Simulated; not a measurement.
**SrRe6: a trial structure relaxed**

Where does this trial cell of SrRe6 go when cell and atoms are let free?

Computed with an electronic-structure code (DFT PBE, scalar-relativistic, plane waves, PAW, unless a step's input says otherwise).

### 1 Starting point

Symmetry: Im-3m, No. 229, cubic system. The conventional cell has a = 8.542 Å, b = 8.542 Å, c = 8.542 Å, α = 90.00°, β = 90.00°, γ = 90.00°. Re (site symmetry -4m2) has 4 Re at 3.02 Å as nearest neighbours.

As a file:

```xyz
7
Lattice="-4.2709 4.2709 4.2709 4.2709 -4.2709 4.2709 4.2709 4.2709 -4.2709" Properties=species:S:1:pos:R:3 pbc="T T T"
Sr    0.0000    0.0000    0.0000
Re    0.0000    4.2709    2.1355
Re    4.2709    0.0000    2.1355
Re    2.1355    4.2709    0.0000
Re    0.0000    2.1355    4.2709
Re    2.1355    0.0000    4.2709
Re    4.2709    2.1355    0.0000
```

A structure generator made this guess: 4-connected net of one element, guests in its cages (Im-3m, No. 229). Lengths come from tabulated atomic sizes and are only a guess.

### 2 The guess as it stands, on a coarse mesh

Input file input.yaml:

```yaml
crystal:
  lattice:
    - [-4.27092496, 4.27092496, 4.27092496]
    - [4.27092496, -4.27092496, 4.27092496]
    - [4.27092496, 4.27092496, -4.27092496]
  atoms:
    - { symbol: Sr, position: [0.0, 0.0, 0.0] }
    - { symbol: Re, position: [0.75, 0.25, 0.5] }
    - { symbol: Re, position: [0.25, 0.75, 0.5] }
    - { symbol: Re, position: [0.5, 0.25, 0.75] }
    - { symbol: Re, position: [0.75, 0.5, 0.25] }
    - { symbol: Re, position: [0.5, 0.75, 0.25] }
    - { symbol: Re, position: [0.25, 0.5, 0.75] }
basis:
  ecutwfc: 420
kpoints:
  mp_grid: { grid: [4, 4, 4] }
hamiltonian:
  xc: pbe
scf:
  occupations: { method: gaussian, width: 0.1 }
  lower_state_search: "off"
output:
  forces: true
  stress: true
  eigenvalues: true
```

The run is started by

```
> dft run input.yaml --threads 1 --pin off --max-ram 2560MiB --backend cpu --events-out ev --progress --plain --runs-dir out
```

The program printed, shortened:

```text
[...]
SCF converged after 6 iterations
Free energy (F): -68726.863244 eV
[...]
E sigma→0 (E₀):  -68726.848015 eV
Entropy (-TS):   -0.030457 eV (-4.351 meV/atom)
Fermi energy:    5.232462 eV
[...]
--- Forces (eV/Å), atoms counted from 1 ---
  atom   1  Sr    -0.00000000    -0.00000000    -0.00000000
  atom   2  Re    -0.00000000     0.00000000    -0.00000000
  atom   3  Re     0.00000000    -0.00000000     0.00000000
  atom   4  Re    -0.00000000     0.00000000     0.00000000
  atom   5  Re     0.00000000     0.00000000     0.00000000
  atom   6  Re     0.00000000    -0.00000000    -0.00000000
  atom   7  Re    -0.00000000     0.00000000     0.00000000
[...]
--- Stress (GPa, compression-positive) ---
      -23.185488      -0.000000       0.000000
       -0.000000     -23.185488      -0.000000
        0.000000      -0.000000     -23.185488
  P = ⅓ Tr σ = -23.1855 GPa (-231.855 kbar)
--- Band table (eV; the first three rows and the last of 8) ---
[...]
```

Run time: 8.3 s. Hardware: 1 thread of Arm Neoverse V1, shared host; peak memory 0.52 GiB.

The probe gives pressure -23.2 GPa, largest force 0.00 eV/Å, gap on this mesh none (metal). A cheap, loose relaxation comes first.

### 3 A loose first relaxation

Changes to input.yaml since step 2:

```diff
@@ -26 +26,6 @@
   eigenvalues: true
+relax:
+  adjacent_minimum: "off"
+  f_tol: 0.04
+  max_steps: 70
+  cell: { stress_tol: 0.4 }
```

The run is started by

```
> dft run input.yaml --threads 1 --pin off --max-ram 2560MiB --backend cpu --events-out ev --progress --plain --runs-dir out
```

The program printed:

```text
Warning: RAYON_NUM_THREADS=1 ignored (pool sized by the plan → 1); use --threads N
Engine: dft, aarch64-unknown-linux-gnu
Pseudopotentials: kind: paw
Pseudopotential: Sr, paw, valence charge 10, recommended cutoff 420 eV (normal), Sr.paw
Pseudopotential: Re, paw, valence charge 15, recommended cutoff 420 eV (normal), Re.paw
Functional definition: PBE
  parameter kappa = 0.804
  parameter beta = 0.06672455060314922
  exchange = pbe_x(kappa = kappa, mu = beta*pi^2/3)
  correlation = pbe_c(beta = beta)
Crystal: 7 atoms, lattice volume = 311.620 Å³
Basis set: ecut = 420 eV, 6051 PW (Γ), exchange–correlation on 100×100×100 points (8 copies of the dense FFT grid, shifted against one another)
Bands: 60, of which v1, the nominal top of the filled ones, is band 50 counted from 1 (49 counted from 0)
Symmetry: 48 space group operations
Space group: Im-3m (ITA 229), of the structure as read, at distance tolerance 6.8e-5 Å
k-points: 8 of 64
Non-local potential: Sr, projectors of the file, l = 0: 3, l = 1: 2, l = 2: 2
Non-local potential: Re, projectors of the file, l = 0: 3, l = 1: 2, l = 2: 2, l = 3: 1
PAW form: soft (Blöchl's): semilocal exchange-correlation on the pseudo side does not see the compensation charge
PAW one-centre angular grid: Sr, 110 points (default); XC on 64 Gauss nodes
PAW one-centre angular grid: Re, 590 points (default); XC on 64 Gauss nodes
Initial density: superposition of atomic densities (neutral atoms: chi_scale 0, normalization atom), corrected by the library's trained network
Initial wavefunctions: pseudopotential atomic-orbital guess
Functional: x = pbe(κ = 0.804, μ = 0.2195149727645171), c = pbe(β = 0.06672455060314922)
SCF iter   1: F=—  HF=-68726.834865 eV  |F-HF|=—  |Δ(HF+E_count)|=         —  Δρ=4.46e-3  dr2=4.11e-2  ethr=1.77e-3  ⟨swp⟩=6.9  Hψ=1761  notcnv=0
preconditioner: auto → LDOS  [metal: Δε(μ)=0.078 eV  Ē_g=2.160 eV  σ=0.100 eV  W_gap=0.42  n_scr=54 (ndim 8)  ℏωp=14.0 eV  f_vac=0.060  D(μ)=5.89/eV (n_scr^D=42)  β→1.0]
SCF iter   2: F=—  HF=-68726.865470 eV  |F-HF|=—  |Δ(HF+E_count)|=   3.06e-2  Δρ=1.96e-3  dr2=1.19e-2  ethr=4.11e-5  ⟨swp⟩=3.2  Hψ=1123  notcnv=0  defer=2
SCF iter   3: F=—  HF=-68726.863224 eV  |F-HF|=—  |Δ(HF+E_count)|=   2.25e-3  Δρ=6.03e-4  dr2=8.68e-4  ethr=1.19e-5  ⟨swp⟩=2.0  Hψ=666  notcnv=0  defer=2
SCF iter   4: F=—  HF=-68726.863397 eV  |F-HF|=—  |Δ(HF+E_count)|=   1.73e-4  Δρ=8.33e-5  dr2=1.83e-5  ethr=8.68e-7  ⟨swp⟩=2.4  Hψ=823  notcnv=0  defer=2
SCF iter   5: F=—  HF=-68726.863243 eV  |F-HF|=—  |Δ(HF+E_count)|=   1.54e-4  Δρ=1.79e-5  dr2=9.07e-7  ethr=1.83e-8  ⟨swp⟩=2.0  Hψ=685  notcnv=0  defer=3
SCF iter   6: F=-68726.863244 eV  HF=-68726.863244 eV  |F-HF|=8.98e-9  |Δ(HF+E_count)|=   9.28e-7  Δρ=3.39e-6  dr2=4.20e-8  ethr=1.00e-10  ⟨swp⟩=12.1  Hψ=2398  notcnv=0
SCF 1 converged in 6 iterations: F = -68726.863244 eV  dr2 = 4.20e-8
relax step   1: F+E_penalty+E_count = -68726.86324382 eV  Δ(F+E_penalty+E_count) = +0.000e0 eV  max|allowed force component| = 1.248e-17 eV/Å  Δτ_max = 0.0000 Å  P = -23.185 GPa  Ω = 311.620 Å³  (6 SCF iters, dr2 threshold 1.00e-7 eV, accepted)
Crystal: 7 atoms, lattice volume = 268.232 Å³
Basis set: ecut = 420 eV, 5281 PW (Γ), exchange–correlation on 100×100×100 points (8 copies of the dense FFT grid, shifted against one another)
Initial density: handed on by an earlier stage of this run
Initial wavefunctions: those handed on with the density
iter 1 solved again at ethr=1.78e-4 eV; its pass at ethr=3.10e-3 eV (dr2=1.78e-1 eV) is discarded
SCF iter   1: F=—  HF=-68733.500515 eV  |F-HF|=—  |Δ(HF+E_count)|=         —  Δρ=7.67e-3  dr2=1.80e-1  ethr=1.78e-4  ⟨swp⟩=1.6  Hψ=2493  notcnv=0
preconditioner: auto → Resta (q_TF=auto, 2.315 Å⁻¹)  ε∞=34.3  [insulator: Δε(μ)=0.140 eV  Ē_g=2.604 eV  σ=0.100 eV  W_gap=0.65  n_scr=54 (ndim 8)  ℏωp=15.0 eV  f_vac=0.007  D(μ)=4.99/eV (n_scr^D=18)  ε∞_Penn≈34.3]
SCF iter   2: F=—  HF=-68733.468505 eV  |F-HF|=—  |Δ(HF+E_count)|=   3.20e-2  Δρ=3.80e-3  dr2=4.29e-2  ethr=1.78e-4  ⟨swp⟩=2.0  Hψ=575  notcnv=0
SCF iter   3: F=—  HF=-68733.461401 eV  |F-HF|=—  |Δ(HF+E_count)|=   7.10e-3  Δρ=8.46e-4  dr2=3.68e-3  ethr=4.29e-5  ⟨swp⟩=2.1  Hψ=637  notcnv=0
SCF iter   4: F=—  HF=-68733.460537 eV  |F-HF|=—  |Δ(HF+E_count)|=   8.65e-4  Δρ=2.42e-4  dr2=3.93e-4  ethr=3.68e-6  ⟨swp⟩=2.1  Hψ=682  notcnv=0
SCF iter   5: F=—  HF=-68733.460270 eV  |F-HF|=—  |Δ(HF+E_count)|=   2.66e-4  Δρ=9.65e-5  dr2=3.49e-5  ethr=3.93e-7  ⟨swp⟩=2.2  Hψ=682  notcnv=0
SCF iter   6: F=—  HF=-68733.460270 eV  |F-HF|=—  |Δ(HF+E_count)|=   8.00e-8  Δρ=1.70e-5  dr2=1.14e-6  ethr=3.49e-8  ⟨swp⟩=2.9  Hψ=933  notcnv=0
SCF iter   7: F=-68733.460271 eV  HF=-68733.460271 eV  |F-HF|=1.09e-7  |Δ(HF+E_count)|=   8.18e-7  Δρ=5.16e-6  dr2=1.32e-7  ethr=7.00e-10  ⟨swp⟩=8.9  Hψ=1980  notcnv=0
SCF 2 converged in 7 iterations: F = -68733.460271 eV  dr2 = 1.32e-7
relax step   2: F+E_penalty+E_count = -68733.46027133 eV  Δ(F+E_penalty+E_count) = -6.597e0 eV  max|allowed force component| = 1.404e-17 eV/Å  Δτ_max = 0.0000 Å  P = -25.167 GPa  Ω = 268.232 Å³  energy of the carried Pulay correction = +1.039e-2 eV  (7 SCF iters, dr2 threshold 7.00e-7 eV, accepted)
Crystal: 7 atoms, lattice volume = 229.070 Å³
Basis set: ecut = 420 eV, 4417 PW (Γ), exchange–correlation on 100×100×100 points (8 copies of the dense FFT grid, shifted against one another)
iter 1 solved again at ethr=1.01e-4 eV; its pass at ethr=3.10e-3 eV (dr2=1.01e-1 eV) is discarded
SCF iter   1: F=—  HF=-68739.600545 eV  |F-HF|=—  |Δ(HF+E_count)|=         —  Δρ=7.20e-3  dr2=1.03e-1  ethr=1.01e-4  ⟨swp⟩=1.2  Hψ=2400  notcnv=0
preconditioner: auto → Resta (q_TF=auto, 2.376 Å⁻¹)  ε∞=28.3  [insulator: Δε(μ)=0.184 eV  Ē_g=3.116 eV  σ=0.100 eV  W_gap=0.74  n_scr=54 (ndim 8)  ℏωp=16.3 eV  f_vac=0.000  D(μ)=4.66/eV (n_scr^D=18)  ε∞_Penn≈28.3]
SCF iter   2: F=—  HF=-68739.585362 eV  |F-HF|=—  |Δ(HF+E_count)|=   1.52e-2  Δρ=3.98e-3  dr2=3.29e-2  ethr=1.01e-4  ⟨swp⟩=1.6  Hψ=533  notcnv=0
SCF iter   3: F=—  HF=-68739.579841 eV  |F-HF|=—  |Δ(HF+E_count)|=   5.52e-3  Δρ=7.61e-4  dr2=2.88e-3  ethr=3.29e-5  ⟨swp⟩=2.2  Hψ=692  notcnv=0
SCF iter   4: F=—  HF=-68739.579029 eV  |F-HF|=—  |Δ(HF+E_count)|=   8.12e-4  Δρ=2.47e-4  dr2=3.12e-4  ethr=2.88e-6  ⟨swp⟩=2.1  Hψ=683  notcnv=0
SCF iter   5: F=—  HF=-68739.578805 eV  |F-HF|=—  |Δ(HF+E_count)|=   2.24e-4  Δρ=8.32e-5  dr2=1.95e-5  ethr=3.12e-7  ⟨swp⟩=2.1  Hψ=679  notcnv=0
SCF iter   6: F=—  HF=-68739.578805 eV  |F-HF|=—  |Δ(HF+E_count)|=   6.53e-7  Δρ=1.49e-5  dr2=7.35e-7  ethr=1.95e-8  ⟨swp⟩=3.0  Hψ=939  notcnv=0
SCF iter   7: F=-68739.578805 eV  HF=-68739.578805 eV  |F-HF|=4.12e-8  |Δ(HF+E_count)|=   3.37e-7  Δρ=4.58e-6  dr2=9.26e-8  ethr=7.00e-10  ⟨swp⟩=7.5  Hψ=1877  notcnv=0
SCF 3 converged in 7 iterations: F = -68739.578805 eV  dr2 = 9.26e-8
relax step   3: F+E_penalty+E_count = -68739.57880516 eV  Δ(F+E_penalty+E_count) = -6.119e0 eV  max|allowed force component| = 1.541e-17 eV/Å  Δτ_max = 0.0000 Å  P = -24.045 GPa  Ω = 229.070 Å³  energy of the carried Pulay correction = +2.120e-2 eV  (7 SCF iters, dr2 threshold 7.00e-7 eV, accepted)
[... 11 lines left out ...]
relax step   4: F+E_penalty+E_count = -68744.20011879 eV  Δ(F+E_penalty+E_count) = -4.621e0 eV  max|allowed force component| = 3.089e-17 eV/Å  Δτ_max = 0.0000 Å  P = -16.325 GPa  Ω = 193.918 Å³  energy of the carried Pulay correction = +3.233e-2 eV  (6 SCF iters, dr2 threshold 7.00e-7 eV, accepted)
[... 11 lines left out ...]
relax step   5: F+E_penalty+E_count = -68745.71117372 eV  Δ(F+E_penalty+E_count) = -1.511e0 eV  max|allowed force component| = 2.042e-17 eV/Å  Δτ_max = 0.0000 Å  P = +4.279 GPa  Ω = 162.560 Å³  energy of the carried Pulay correction = +4.362e-2 eV  (6 SCF iters, dr2 threshold 7.00e-7 eV, accepted)
[... 12 lines left out ...]
relax step   6: F+E_penalty+E_count = -68745.76371513 eV  Δ(F+E_penalty+E_count) = -5.254e-2 eV  max|allowed force component| = 3.800e-17 eV/Å  Δτ_max = 0.0000 Å  P = -1.025 GPa  Ω = 168.205 Å³  energy of the carried Pulay correction = +4.148e-2 eV  (6 SCF iters, dr2 threshold 7.00e-7 eV, accepted)
[... 12 lines left out ...]
relax step   7: F+E_penalty+E_count = -68745.76791868 eV  Δ(F+E_penalty+E_count) = -4.204e-3 eV  max|allowed force component| = 2.206e-17 eV/Å  Δτ_max = 0.0000 Å  P = +0.024 GPa  Ω = 167.010 Å³  energy of the carried Pulay correction = +4.193e-2 eV  (6 SCF iters, dr2 threshold 7.00e-7 eV, accepted)
Basis set: ecut = 420 eV, 3319 PW (Γ), exchange–correlation on 90×90×90 points (8 copies of the dense FFT grid, shifted against one another)
Initial wavefunctions: pseudopotential atomic-orbital guess (no wavefunctions were taken with the density)
iter 1 solved again at ethr=5.60e-7 eV; its pass at ethr=3.10e-3 eV (dr2=5.60e-4 eV) is discarded
SCF iter   1: F=—  HF=-68745.746556 eV  |F-HF|=—  |Δ(HF+E_count)|=         —  Δρ=8.53e-4  dr2=1.49e-4  ethr=5.60e-7  ⟨swp⟩=3.5  Hψ=3000  notcnv=0
preconditioner: auto → Kerker (q_TF=auto, 2.505 Å⁻¹)  [metal: Δε(μ)=0.087 eV  Ē_g=6.120 eV  σ=0.100 eV  W_gap=0.46  n_scr=42 (ndim 8)  ℏωp=20.3 eV  f_vac=0.000  D(μ)=4.55/eV (n_scr^D=42)]
SCF iter   2: F=—  HF=-68745.746587 eV  |F-HF|=—  |Δ(HF+E_count)|=   3.09e-5  Δρ=4.39e-4  dr2=3.75e-5  ethr=1.49e-7  ⟨swp⟩=2.0  Hψ=812  notcnv=0
SCF iter   3: F=—  HF=-68745.746608 eV  |F-HF|=—  |Δ(HF+E_count)|=   2.13e-5  Δρ=2.03e-5  dr2=1.75e-7  ethr=3.75e-8  ⟨swp⟩=2.0  Hψ=854  notcnv=0
SCF iter   4: F=—  HF=-68745.746878 eV  |F-HF|=—  |Δ(HF+E_count)|=   2.70e-4  Δρ=2.40e-6  dr2=7.90e-9  ethr=1.75e-10  ⟨swp⟩=2.0  Hψ=651  notcnv=0
iter 5 did not close the SCF: its close was put off for the readings that it lacked (scf_convergence_deferred on its scf_iter line)
SCF iter   5: F=-68745.746878 eV  HF=-68745.746878 eV  |F-HF|=1.46e-11  |Δ(HF+E_count)|=  9.31e-10  Δρ=3.55e-7  dr2=1.55e-10  ethr=7.90e-12  ⟨swp⟩=2.0  Hψ=637  notcnv=0
SCF iter   6: F=-68745.746878 eV  HF=-68745.746878 eV  |F-HF|=0.00e0  |Δ(HF+E_count)|=  5.82e-11  Δρ=1.08e-7  dr2=2.20e-11  ethr=1.00e-12  ⟨swp⟩=3.4  Hψ=1451  notcnv=0
SCF 8 converged in 6 iterations: F = -68745.746878 eV  dr2 = 2.20e-11
relax step   8: F+E_penalty+E_count = -68745.74687798 eV  Δ(F+E_penalty+E_count) = +2.104e-2 eV  max|allowed force component| = 2.016e-17 eV/Å  Δτ_max = 0.0000 Å  P = -0.021 GPa  Ω = 167.010 Å³  stress off target by 2.05e-2 GPa  SCF on the basis re-selected at this cell (its energy is not comparable with the rows above)  (6 SCF iters)
basis re-selected at this cell: Δ(F+E_penalty+E_count) = +2.104e-2 eV, ΔP = -0.045 GPa vs the last step (what re-selecting the basis moved, of the pressure what is left beyond the Pulay correction that the steps carried, after the strain that the cell walked since its last selection, with what the two solves' SCF thresholds leave and, on support functions, any second-order correction that the steps lacked; it is no measure of the basis error at this ecutwfc). The dense FFT grid was sized anew with the basis: this SCF ran on 45×45×45 points, the steps before it on 50×50×50, so part of this shift can come from that change (see relax.cell in the input reference). This SCF's stress stands 2.05e-2 GPa from its target on what of the cell is left free (relax.cell.stress_tol is 4.00e-1 GPa) and its largest allowed force component is 2.02e-17 eV/Å (relax.f_tol is 4.00e-2 eV/Å): within both
SCF converged after 6 iterations
Free energy (F): -68745.746878 eV
Harris-Foulkes:  -68745.746878 eV  (|F-HF|=0.00e0)
Internal energy: -68745.724098 eV  (E = F + TS)
E sigma→0 (E₀):  -68745.735488 eV
Entropy (-TS):   -0.022780 eV (-3.254 meV/atom)
Fermi energy:    12.989728 eV
--- Per-component energies (eV) ---
  E_band       = -1410.488881
  E_kinetic    = 3474.007754
  E_local      = -9709.613761  (includes V_loc(G=0)·N_el)
  E_nonlocal   = 512.800050
  E_hartree    = 3595.098293
  E_xc         = -2583.404214
  E_vxc        = -1968.259551  (∫ρ·V_xc dr)
  E_paw        = -54654.319647  (= ΣΔE_a)
  E_vpaw       = -909.619398  (= ΣTr[D̂ρ^β])
  E_aug_tail   = -0.000458  (compensation charges beyond the density's cutoff)
  E_ewald      = -9380.292115
  E_smearing   = -0.022780  (= −TS)
  E_closure    = 0.000000  (closes the sum)
  Σ components = -68745.746878   (vs F -68745.746878, Δ=0.00e0)
--- Forces (eV/Å), atoms counted from 1 ---
  atom   1  Sr     0.00000000    -0.00000000     0.00000000
  atom   2  Re     0.00000000    -0.00000000     0.00000000
  atom   3  Re     0.00000000    -0.00000000    -0.00000000
  atom   4  Re     0.00000000     0.00000000     0.00000000
  atom   5  Re     0.00000000    -0.00000000     0.00000000
  atom   6  Re     0.00000000    -0.00000000    -0.00000000
  atom   7  Re    -0.00000000     0.00000000    -0.00000000
  max |Σ_I F_I| component: 2.08e-17 eV/Å
--- Stress (GPa, compression-positive) ---
       -0.020502       0.000000      -0.000000
        0.000000      -0.020502       0.000000
        0.000000      -0.000000      -0.020502
  P = ⅓ Tr σ = -0.0205 GPa (-0.205 kbar)
--- Band table (eV; the first three rows and the last of 8) ---
  k-point 0: bands = ["-66.3945", "-66.2356", "-66.2356", "-66.2356", "-66.1578", "-66.1578", "-28.8860", "-28.8860", "-28.8251", "-28.8251", "-28.8251", "-28.5963", "-28.5963", "-28.5963", "-28.0064", "-28.0064", "-28.0064", "-27.7140", "-27.7140", "-27.7140", "-27.6052", "-27.6052", "-27.6052", "-27.3709", "-22.0697", "-4.0401", "-4.0401", "-4.0401", "5.9199", "8.2076", "9.8546", "9.8546", "9.8546", "10.1024", "10.1024", "10.1024", "10.5589", "10.5589", "10.7762", "10.7762", "10.7762", "11.6606", "11.6606", "12.0722", "12.0722", "12.1657", "12.1657", "12.1657", "12.4109", "12.4109", "12.4109", "13.0442", "13.0442", "13.0442", "16.0139", "16.0139", "16.0544", "16.0544", "16.0544", "16.6738"]
  k-point 1: bands = ["-66.3789", "-66.2714", "-66.2361", "-66.2356", "-66.1573", "-66.1376", "-29.0646", "-28.9779", "-28.8077", "-28.7162", "-28.6196", "-28.5989", "-28.5861", "-28.5745", "-28.0729", "-28.0571", "-27.9790", "-27.7569", "-27.6948", "-27.6850", "-27.6182", "-27.5817", "-27.5760", "-27.4166", "-22.0697", "-4.0429", "-4.0405", "-4.0402", "6.3767", "8.5434", "9.2440", "9.4110", "9.7084", "9.9686", "10.0352", "10.4314", "10.4574", "10.4930", "10.6036", "10.6392", "10.6515", "11.0451", "11.3820", "11.5679", "12.0122", "12.1677", "12.3476", "12.4636", "12.5990", "12.6130", "12.9107", "13.3571", "13.5510", "13.7100", "15.3704", "15.5544", "15.7511", "16.1908", "16.4091", "16.4501"]
  k-point 2: bands = ["-66.3484", "-66.3155", "-66.2365", "-66.2356", "-66.1568", "-66.1240", "-29.1412", "-29.0225", "-28.7850", "-28.6493", "-28.6482", "-28.6069", "-28.5494", "-28.4073", "-28.1794", "-28.1067", "-27.9290", "-27.8224", "-27.6576", "-27.6496", "-27.6492", "-27.5512", "-27.5173", "-27.5122", "-22.0696", "-4.0453", "-4.0410", "-4.0403", "7.2880", "8.1042", "9.1299", "9.2073", "9.3017", "9.8667", "9.9376", "10.1176", "10.2419", "10.4418", "10.5111", "10.7343", "10.9536", "10.9862", "11.0741", "11.2454", "12.0057", "12.1937", "12.4592", "12.5158", "12.5897", "12.7746", "13.5128", "13.5168", "14.3642", "14.4832", "14.5590", "15.2023", "15.3142", "15.4188", "16.4881", "16.7057"]
  k-point 7: bands = ["-66.3164", "-66.3164", "-66.2356", "-66.2356", "-66.2356", "-66.0772", "-29.3558", "-28.7506", "-28.7506", "-28.7506", "-28.5943", "-28.5943", "-28.5943", "-28.2111", "-28.2111", "-28.2111", "-27.8958", "-27.8958", "-27.6068", "-27.6068", "-27.6068", "-27.5836", "-27.5836", "-27.5836", "-22.0696", "-4.0426", "-4.0426", "-4.0426", "7.8776", "7.8776", "9.3162", "9.3855", "9.3855", "9.3855", "9.5314", "10.2868", "10.2868", "10.3782", "10.3782", "10.3782", "10.9538", "10.9538", "10.9538", "11.8106", "11.8106", "11.8106", "12.0963", "12.0963", "12.0963", "14.4400", "14.5796", "14.5796", "14.5796", "15.1194", "15.1194", "15.3023", "15.3023", "15.3023", "15.5358", "15.5358"]
--- Relaxed structure (7 steps of the walk, 7 accepted, 1 SCFs on fresh bases) ---
  F+E_penalty+E_count = -68745.74687798 eV   max|allowed force component| = 2.016e-17 eV/Å   (the final SCF, on the basis selected at the relaxed cell)
  cell:  # Å, volume = 167.0096 Å³
    - [-3.4691825500081834, 3.469182550008184, 3.4691825500081834]
    - [3.4691825500081834, -3.469182550008184, 3.4691825500081834]
    - [3.4691825500081834, 3.469182550008184, -3.4691825500081834]
  atoms:
    - { symbol: Sr, position: [4.288897771011016e-36, -4.3643899209958253e-38, 9.265481845789746e-36] }
    - { symbol: Re, position: [0.75, 0.25000000000000006, 0.5] }
    - { symbol: Re, position: [0.25000000000000006, 0.7500000000000002, 0.5000000000000001] }
    - { symbol: Re, position: [0.5, 0.25000000000000006, 0.75] }
    - { symbol: Re, position: [0.7500000000000001, 0.5000000000000001, 0.25] }
    - { symbol: Re, position: [0.5000000000000001, 0.7500000000000002, 0.25000000000000006] }
    - { symbol: Re, position: [0.25, 0.5000000000000001, 0.7500000000000001] }
```

Wall time 72 s (1 thread of Arm Neoverse V1, shared host); peak memory 0.54 GiB.

Relaxation path:

| step | E - E(step 1) (eV/cell) | largest force component (eV/Å) | pressure (GPa) | volume (Å³) |
| --- | --- | --- | --- | --- |
| 1 | 0.0000 | 0.0000 | -23.19 | 311.62 |
| 2 | -6.5970 | 0.0000 | -25.17 | 268.23 |
| 3 | -12.7156 | 0.0000 | -24.04 | 229.07 |
| 4 | -17.3369 | 0.0000 | -16.32 | 193.92 |
| 5 | -18.8479 | 0.0000 | 4.28 | 162.56 |
| 6 | -18.9005 | 0.0000 | -1.02 | 168.21 |
| 7 | -18.9047 | 0.0000 | 0.02 | 167.01 |
| 8 | -18.8836 | 0.0000 | -0.02 | 167.01 |

Step 1 is the start. Step 8 repeats the geometry before it on a plane-wave basis chosen anew for that cell, so its energy need not be comparable with the rows above.

Lengths and angles in the start's conventional setting:

|  | before | after | change |
| --- | --- | --- | --- |
| a (Å) | 8.542 | 6.938 | -18.8 % |
| b (Å) | 8.542 | 6.938 | -18.8 % |
| c (Å) | 8.542 | 6.938 | -18.8 % |
| volume (Å³/atom) | 44.52 | 23.86 | -46.4 % |
| shortest distance (Å) | 3.020 | 2.453 | -18.8 % |
| space group (0.01 Å) | Im-3m | Im-3m | same |

Forces and stress were held to the start's 48 operations: a distortion of lower symmetry was not tested.

(Continued in part 2 of 2.)
